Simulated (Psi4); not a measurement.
# CH2InN (SMILES N#[C][InH2]) at HF/def2-SVP (core potential, sweep point 2)

What is the energy change on altering one bond length of CH2InN at HF/def2-SVP (core potential, sweep point 2)? 

Program for the calculation: Psi4 1.11.

### Step 1. Starting point

The species is CH2InN (5 atoms), meant as a singlet with charge 0. As SMILES, `N#[C][InH2]`. The coordinates come from a PBE0-D4/def2-TZVP relaxation.

Bond lengths: N1–C2 1.154 Å, C2–In3 2.136 Å, In3–H4 1.704 Å, In3–H5 1.704 Å. Angles: N1–C2–In3 180.0°, C2–In3–H4 114.3°, C2–In3–H5 114.4°, H4–In3–H5 131.3°.

### Step 2. A single-point energy at HF/def2-SVP (core potential, sweep point 2)

ch2inn.py reads:

```python
import psi4

psi4.set_memory(1600000000)
psi4.set_num_threads(1)
psi4.core.set_output_file('ch2inn.out', False)

molecule = psi4.geometry("""
0 1
N      0.27382132    -3.61410121     3.00844399
C      0.15533549    -1.94906352     1.60418851
In    -0.06349480     1.13251287    -0.99399594
H     -1.93281188     0.57825619    -3.55627559
H      1.66163618     3.71350081    -0.14059562
units bohr
symmetry c1
""")

psi4.set_options({
    'basis': 'def2-SVP',
    'puream': True,
    'scf_type': 'pk',
})

e = psi4.energy("hf", molecule=molecule)
print(f'total energy {e:.8f} hartree = {e * 27.211386:.5f} eV')
```

On the command line:

```
python ch2inn.py
```

ch2inn.out, shortened:

```text
[...]
    !!!  WARNING: ECP capability is in beta. Please check occupations closely.  !!!
[...]
  Running in c1 symmetry.
[...]
  Nuclear repulsion =   91.016401324794174
[...]
  Multiplicity = 1
[...]
  Nalpha       = 18
  Nbeta        = 18
[...]
    Number of basis functions: 64
[...]
   @RHF iter   1:  -282.54201053501993   -1.94172e+00   4.09579e-03 ADIIS/DIIS
[...]
   @RHF iter   9:  -282.58246750996221   -1.04599e-07   6.97836e-07 DIIS
[...]
    Orbital Energies [Eh]
    ---------------------
    Doubly Occupied:
       1A    -15.563074     2A    -11.240776     3A     -5.427956
       4A     -3.689112     5A     -3.681458     6A     -3.678884
       7A     -1.187108     8A     -1.077843     9A     -1.071047
      10A     -1.069505    11A     -1.067497    12A     -1.064841
      13A     -0.659337    14A     -0.556135    15A     -0.482314
      16A     -0.473045    17A     -0.461677    18A     -0.436381
[...]
  @RHF Final Energy:  -282.58246750996221
   => Energetics <=
    Nuclear Repulsion Energy =             91.0164013247941739
    One-Electron Energy =                -641.4217789968303123
    Two-Electron Energy =                 267.8229101620739243
    Total Energy =                       -282.5824675099622141
[...]
 Multipole Moments:
 ------------------------------------------------------------------------------------
     Multipole            Electronic (a.u.)      Nuclear  (a.u.)        Total (a.u.)
 ------------------------------------------------------------------------------------
 L = 1.  Multiply by 2.5417464519 to convert [e a0] to [Debye]
 Dipole X            :         -1.8117277            1.7154038           -0.0963239
 Dipole Y            :         25.5040020          -24.1470439            1.3569582
 Dipole Z            :        -21.5047204           20.3605645           -1.1441560
 Magnitude           :                                                    1.7775564
[...]
```

Standard output:

```text
total energy -282.58246751 hartree = -7689.46060 eV
```

Run time: 1.9 s. Hardware: 1 thread of Intel Xeon Platinum 8488C (Sapphire Rapids), shared host; peak memory 0.22 GiB.

### Step 3. The distorted shape at the same level

calc.py reads:

```python
import psi4

psi4.set_memory(1600000000)
psi4.set_num_threads(1)
psi4.core.set_output_file('run.log', False)

m = psi4.geometry("""
0 1
N      0.64770174    -3.50324421     3.52092260
C      0.52921591    -1.83820652     2.11666711
In     0.31038563     1.24336987    -0.48151733
H     -1.93281188     0.57825619    -3.55627559
H      2.03551661     3.82435781     0.37188298
units au
symmetry c1
""")

psi4.set_options({
    'puream': True,
    'scf_type': 'pk',
})

e, wfn = psi4.energy("hf/def2-SVP", molecule=m, return_wfn=True)
print(f'hf/def2-SVP energy: {e:.10f} Eh')
```

On the command line:

```
python calc.py
```

run.log, shortened:

```text
[...]
    !!!  WARNING: ECP capability is in beta. Please check occupations closely.  !!!
[...]
  Running in c1 symmetry.
[...]
  Nuclear repulsion =   89.788354773575321
[...]
  Multiplicity = 1
[...]
  Nalpha       = 18
  Nbeta        = 18
[...]
    Number of basis functions: 64
[...]
   @RHF iter   1:  -282.52236748300072   -2.00175e+00   4.11218e-03 ADIIS/DIIS
[...]
   @RHF iter   9:  -282.56426883490889   -9.66925e-08   7.03407e-07 DIIS
[...]
    Orbital Energies [Eh]
    ---------------------
    Doubly Occupied:
       1A    -15.568990     2A    -11.247041     3A     -5.437660
       4A     -3.699231     5A     -3.691501     6A     -3.688404
       7A     -1.192474     8A     -1.087145     9A     -1.080796
      10A     -1.077902    11A     -1.077124    12A     -1.071193
      13A     -0.659683    14A     -0.555082    15A     -0.483903
      16A     -0.469414    17A     -0.466867    18A     -0.415280
[...]
  @RHF Final Energy:  -282.56426883490889
   => Energetics <=
    Nuclear Repulsion Energy =             89.7883547735753211
    One-Electron Energy =                -638.7659049082456022
    Two-Electron Energy =                 266.4132812997614224
    Total Energy =                       -282.5642688349088871
[...]
 Multipole Moments:
 ------------------------------------------------------------------------------------
     Multipole            Electronic (a.u.)      Nuclear  (a.u.)        Total (a.u.)
 ------------------------------------------------------------------------------------
 L = 1.  Multiply by 2.5417464519 to convert [e a0] to [Debye]
 Dipole X            :         -1.3662706            1.4364350            0.0701644
 Dipole Y            :         25.6159445          -24.2297592            1.3861853
 Dipole Z            :        -20.8794146           19.9781814           -0.9012332
 Magnitude           :                                                    1.6548879
[...]
```

The script printed:

```text
hf/def2-SVP energy: -282.5642688349 Eh
```

Wall time 1.9 s (1 thread of Intel Xeon Platinum 8488C (Sapphire Rapids), shared host); peak memory 0.22 GiB.

### Step 4. Results

At HF/def2-SVP (core potential, sweep point 2):

```
                                                          quantity          value
                                         first shape: total energy  -282.58247 Eh
                                        first shape: dipole moment         4.52 D
                                          first shape: HOMO energy      -11.87 eV
                                          first shape: LUMO energy        0.05 eV
                                        first shape: HOMO–LUMO gap       11.92 eV
                                     distorted shape: total energy  -282.56427 Eh
                                    distorted shape: dipole moment         4.21 D
                                      distorted shape: HOMO energy      -11.30 eV
                                      distorted shape: LUMO energy       -0.04 eV
                                    distorted shape: HOMO–LUMO gap       11.26 eV
energy change with the In3–H4 bond stretched from 1.704 to 2.045 Å       0.495 eV
```

With the In3–H4 bond stretched from 1.704 to 2.045 Å the energy rises by 0.50 eV (47.8 kJ/mol). The first shape isn't relaxed at this level, so the change isn't measured from a minimum.
